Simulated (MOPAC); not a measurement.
**PM6 run of MoHO2F3 (SMILES [O]=[Mo]([OH])([F])([F])[F])**

Wanted: a structure relaxation of MoHO2F3. 

Program for the calculation: MOPAC 23.2.5.

1 further run of the same task is left out (set aside as unsound or not needed).

## 1. The molecule

MoHO2F3: 7 atoms, total charge 0, spin state singlet. SMILES: `[O]=[Mo]([OH])([F])([F])[F]`. All atoms were displaced at random from a relaxed shape. The run starts from this shape.

Bond lengths: O1–Mo2 1.617 Å, Mo2–O3 1.867 Å, Mo2–F4 1.826 Å, Mo2–F5 1.852 Å, Mo2–F6 1.860 Å, O3–H7 0.955 Å. Some angles: O1–Mo2–O3 110.3°, O1–Mo2–F4 101.4°, O1–Mo2–F5 111.2°, O1–Mo2–F6 101.8°, O3–Mo2–F4 89.3°, O3–Mo2–F5 138.5°, O3–Mo2–F6 88.4°, F4–Mo2–F5 82.7°, F4–Mo2–F6 156.0°, F5–Mo2–F6 83.2°.

## 2. A structure relaxation at PM6

The input, f3hmoo2.mop:

```
PM6 DISP GNORM=0.02 PRECISE CYCLES=300 BONDS AUX(PRECISION=9) THREADS=1
F3HMoO2 charge 0

O     -1.385542    -0.615605     0.813726
Mo    -0.286100     0.160428    -0.083616
O      1.402848    -0.596719     0.162422
F     -0.427220    -0.724319    -1.674228
F     -1.062305     1.537346    -1.049702
F      0.224544     1.540908     1.053199
H      1.580268    -1.350961     0.719837
```

Command:

```
mopac f3hmoo2.mop
```

f3hmoo2.out:

```text
MOPAC v23.2.5
PM6 CALCULATION RESULTS
[...]
 *  GNORM      - EXIT WHEN GRADIENT NORM DROPS BELOW 0.020
[...]
           Empirical Formula: H O2 Mo F3  =     7 atoms
      MOLECULAR POINT GROUP   :   C1
[...]
 CYCLE:     1 TIME:   0.008 TIME LEFT:  2.00D  GRAD.:    87.709 HEAT: -282.9568
[...]
 CYCLE:    38 TIME:   0.000 TIME LEFT:  2.00D  GRAD.:     0.018 HEAT: -292.6874
[...]
     SCF FIELD WAS ACHIEVED
[...]
                              SUM =       -292.68744 KCAL/MOL = FINAL HEAT OF FORMATION
          TOTAL ENERGY            =      -2207.51184 EV
          ELECTRONIC ENERGY       =      -5727.01696 EV
          CORE-CORE REPULSION     =       3519.50512 EV
          COSMO AREA              =        115.51 SQUARE ANGSTROMS
          COSMO VOLUME            =        104.48 CUBIC ANGSTROMS
          GRADIENT NORM           =          0.01831          =       0.00692 PER ATOM
          IONIZATION POTENTIAL    =         12.882542 EV
          HOMO LUMO ENERGIES (EV) =        -12.883 -1.687
          NO. OF FILLED LEVELS    =         20
          MOLECULAR WEIGHT        =        185.9419         POINT GROUP:  Cs
[...]
                             CARTESIAN COORDINATES
   1    O       -1.493097288    -0.575397561     0.820784857
   2   Mo       -0.289411367     0.154826979    -0.071886588
   3    O        1.298634613    -0.695743167     0.260358462
   4    F       -0.346236579    -0.697257660    -1.721718984
   5    F       -1.123937421     1.516922050    -1.008301543
   6    F        0.295856711     1.561308029     0.991350083
   7    H        2.062682222    -1.179361973     0.482041366
           Empirical Formula: H O2 Mo F3  =     7 atoms
      MOLECULAR POINT GROUP   :   Cs
[...]
              NET ATOMIC CHARGES AND DIPOLE CONTRIBUTIONS
  ATOM NO.   TYPE          CHARGE      No. of ELECS.   s-Pop       p-Pop       d-Pop
    1          O          -0.322771        6.3228     1.70850     4.61427
    2         Mo           1.679843        4.3202     0.14744     0.53118     3.64154
    3          O          -0.481443        6.4814     1.59694     4.88450
    4          F          -0.414872        7.4149     1.92817     5.48670
    5          F          -0.409050        7.4091     1.92817     5.48088
    6          F          -0.414874        7.4149     1.92817     5.48670
    7          H           0.363167        0.6368     0.63683
 DIPOLE           X         Y         Z       TOTAL
 POINT-CHG.     2.883    -3.009     1.823     4.549
 HYBRID         0.366     0.963    -0.888     1.360
 SUM            3.250    -2.046     0.935     3.952
[...]
 * JOB ENDED NORMALLY *
[...]
```

It took 0.14 s on 1 thread of Arm Neoverse V1, shared host.

The path in brief:

```
step  energy from the first frame kept (eV)  largest force (eV/Å)
   0                                 0.0000                2.7221
   2                                -0.1105                0.8600
   4                                -0.2575                1.0248
   6                                -0.3249                0.5114
   8                                -0.3867                0.7479
  10                                -0.4115                0.2628
  12                                -0.4153                0.0724
  14                                -0.4182                0.0988
  16                                -0.4202                0.0346
  18                                -0.4208                0.0343
  20                                -0.4215                0.0173
  22                                -0.4217                0.0251
  24                                -0.4218                0.0113
  26                                -0.4219                0.0070
  28                                -0.4219                0.0061
  30                                -0.4219                0.0040
  32                                -0.4219                0.0033
  34                                -0.4220                0.0020
  36                                -0.4220                0.0012
  37                                -0.4220                0.0005
```

After the run. Bond lengths: O1–Mo2 1.667 Å, Mo2–O3 1.832 Å, Mo2–F4 1.858 Å, Mo2–F5 1.852 Å, Mo2–F6 1.858 Å, O3–H7 0.931 Å. Some angles: O1–Mo2–O3 109.0°, O1–Mo2–F4 104.6°, O1–Mo2–F5 105.5°, O1–Mo2–F6 104.6°, O3–Mo2–F4 88.5°, O3–Mo2–F5 145.5°, O3–Mo2–F6 88.5°, F4–Mo2–F5 82.8°, F4–Mo2–F6 149.9°, F5–Mo2–F6 82.8°.

## 3. Outcome

At PM6:

| quantity | value |
| --- | --- |
| total energy at the end | -81.12456 Eh |
| dipole moment | 3.95 D |
| HOMO energy | -12.88 eV |
| LUMO energy | -1.69 eV |
| HOMO–LUMO gap | 11.20 eV |
| heat of formation | -292.7 kcal/mol |

What this shows: At the final geometry: Bond lengths: O1–Mo2 1.667 Å, Mo2–O3 1.832 Å, Mo2–F4 1.858 Å, Mo2–F5 1.852 Å, Mo2–F6 1.858 Å, O3–H7 0.931 Å. Some angles: O1–Mo2–O3 109.0°, O1–Mo2–F4 104.6°, O1–Mo2–F5 105.5°, O1–Mo2–F6 104.6°, O3–Mo2–F4 88.5°, O3–Mo2–F5 145.5°, O3–Mo2–F6 88.5°, F4–Mo2–F5 82.8°, F4–Mo2–F6 149.9°, F5–Mo2–F6 82.8°. The optimisation took 37 steps and changed the energy by -0.422 eV.
